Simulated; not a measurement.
# Sr2Ga: a trial structure relaxed, part 2 of 3

Aim: relax Sr2Ga from this start, AlB2 type (P6/mmm, No. 191), and see where it ends.

DFT PBE, scalar-relativistic, plane waves, PAW. The steps go on from the part before.

**5. Relaxing cell and atoms (candidate A)**

Input file input.yaml:

```yaml
crystal:
  lattice:
    - [5.5782624658, 0.0, 0.0]
    - [-2.7891312329, 4.8309170044, 0.0]
    - [0.0, 0.0, 3.5555465405]
  atoms:
    - { symbol: Sr, position: [0.3333333333, 0.6666666667, 0.5] }
    - { symbol: Sr, position: [0.6666666667, 0.3333333333, 0.5] }
    - { symbol: Ga, position: [0.0, 0.0, 0.0] }
basis:
  ecutwfc: 420
kpoints:
  mp_grid: { grid: [12, 12, 14] }
hamiltonian:
  xc: pbe
scf:
  occupations: { method: gaussian, width: 0.1 }
output:
  forces: true
  stress: true
  eigenvalues: true
relax:
  adjacent_minimum: "off"
  f_tol: 0.01
  max_steps: 80
  cell: { stress_tol: 0.05 }
```

Started as:

```console
dft run input.yaml --threads 1 --pin off --max-ram 2560MiB --backend cpu --events-out ev --progress --plain --runs-dir out
```

Standard output, cut to the lines that bear on the results:

```text
Warning: RAYON_NUM_THREADS=1 ignored (pool sized by the plan → 1); use --threads N
[...]
Pseudopotentials: kind: paw
Pseudopotential: Sr, paw, valence charge 10, recommended cutoff 420 eV (normal), Sr.paw
Pseudopotential: Ga, paw, valence charge 13, recommended cutoff 420 eV (normal), Ga.paw
Functional definition: PBE
[...]
Crystal: 3 atoms, lattice volume = 95.815 Å³
[...]
  F+E_penalty+E_count = -10871.30289079 eV   max|allowed force component| = 9.252e-17 eV/Å   (the final SCF, on the basis selected at the relaxed cell)
  cell:  # Å, volume = 95.6061 Å³
    - [5.595725851512687, 0.0, 0.0]
    - [-2.7978629257563434, 4.846040740023296, 0.0]
    - [0.0, 0.0, 3.525673546776182]
  atoms:
    - { symbol: Sr, position: [0.3333333333333333, 0.6666666666666666, 0.5] }
    - { symbol: Sr, position: [0.6666666666666666, 0.3333333333333333, 0.5] }
    - { symbol: Ga, position: [-7.618835471626482e-35, 5.094085620315115e-35, 0.0] }
```

Wall time 2.2 min (1 thread of Arm Neoverse N1, shared host); peak memory 0.53 GiB.

The steps of the relaxation:

```csv
step,E - E(step 1) (eV/cell),largest force component (eV/Å),pressure (GPa),volume (Å³)
1,0.0000,0.0000,-0.04,95.82
2,-0.0015,0.0000,-0.01,95.65
3,-0.0016,0.0000,0.00,95.61
4,-0.0015,0.0000,0.00,95.61
```

Step 1 is the start. Step 4 repeats the geometry before it on a plane-wave basis chosen anew for that cell, so its energy need not be comparable with the rows above.

|  | before | after | change |
| --- | --- | --- | --- |
| a (Å) | 5.578 | 5.596 | +0.3 % |
| b (Å) | 5.578 | 5.596 | +0.3 % |
| c (Å) | 3.556 | 3.526 | -0.8 % |
| volume (Å³/atom) | 31.94 | 31.87 | -0.2 % |
| shortest distance (Å) | 3.221 | 3.231 | +0.3 % |
| space group (0.01 Å) | P6/mmm | P6/mmm | same |

Forces and stress were held to the start's 24 operations: a distortion of lower symmetry was not tested.

**6. Stability test: the unmoved cell on a coarse mesh (candidate A)**

Input file input.yaml:

```yaml
crystal:
  lattice:
    - [0.0, 0.0, 3.5256735468]
    - [5.5957258515, 0.0, 0.0]
    - [0.0, 9.69208148, 0.0]
  atoms:
    - { symbol: Sr, position: [0.5, 1.0, 0.3333333333] }
    - { symbol: Sr, position: [0.5, 0.5, 0.8333333333] }
    - { symbol: Sr, position: [0.5, 0.5, 0.1666666667] }
    - { symbol: Sr, position: [0.5, 1.0, 0.6666666667] }
    - { symbol: Ga, position: [0.0, 1.0, 0.0] }
    - { symbol: Ga, position: [0.0, 0.5, 0.5] }
basis:
  ecutwfc: 420
kpoints:
  mp_grid: { grid: [6, 4, 4] }
hamiltonian:
  xc: pbe
scf:
  occupations: { method: gaussian, width: 0.1 }
output:
  forces: true
  stress: true
  eigenvalues: true
```

Started as:

```console
dft run input.yaml --threads 1 --pin off --max-ram 2560MiB --backend cpu --events-out ev --progress --plain --runs-dir out
```

Standard output, cut to the lines that bear on the results:

```text
[...]
SCF converged after 7 iterations
Free energy (F): -21742.646190 eV
[...]
E sigma→0 (E₀):  -21742.643201 eV
Entropy (-TS):   -0.005979 eV (-0.996 meV/atom)
Fermi energy:    7.861407 eV
[...]
--- Forces (eV/Å), atoms counted from 1 ---
  atom   1  Sr     0.00000000     0.00380044     0.00000000
  atom   2  Sr     0.00000000     0.00380044     0.00000000
  atom   3  Sr    -0.00000000    -0.00380044     0.00000000
  atom   4  Sr    -0.00000000    -0.00380044     0.00000000
  atom   5  Ga     0.00000000    -0.00000000     0.00000000
  atom   6  Ga     0.00000000    -0.00000000     0.00000000
[...]
--- Stress (GPa, compression-positive) ---
       -0.375411       0.000000       0.000000
        0.000000      -0.524396       0.000000
        0.000000       0.000000       0.753839
  P = ⅓ Tr σ = -0.0487 GPa (-0.487 kbar)
--- Band table (eV; the first three rows and the last of 36) ---
[...]
```

It took 27 s on 1 thread of Arm Neoverse N1, shared host; peak memory 0.49 GiB.

The cell is 2 times the relaxed one, so that distortions of longer period can show.

(Continued in part 3 of 3.)
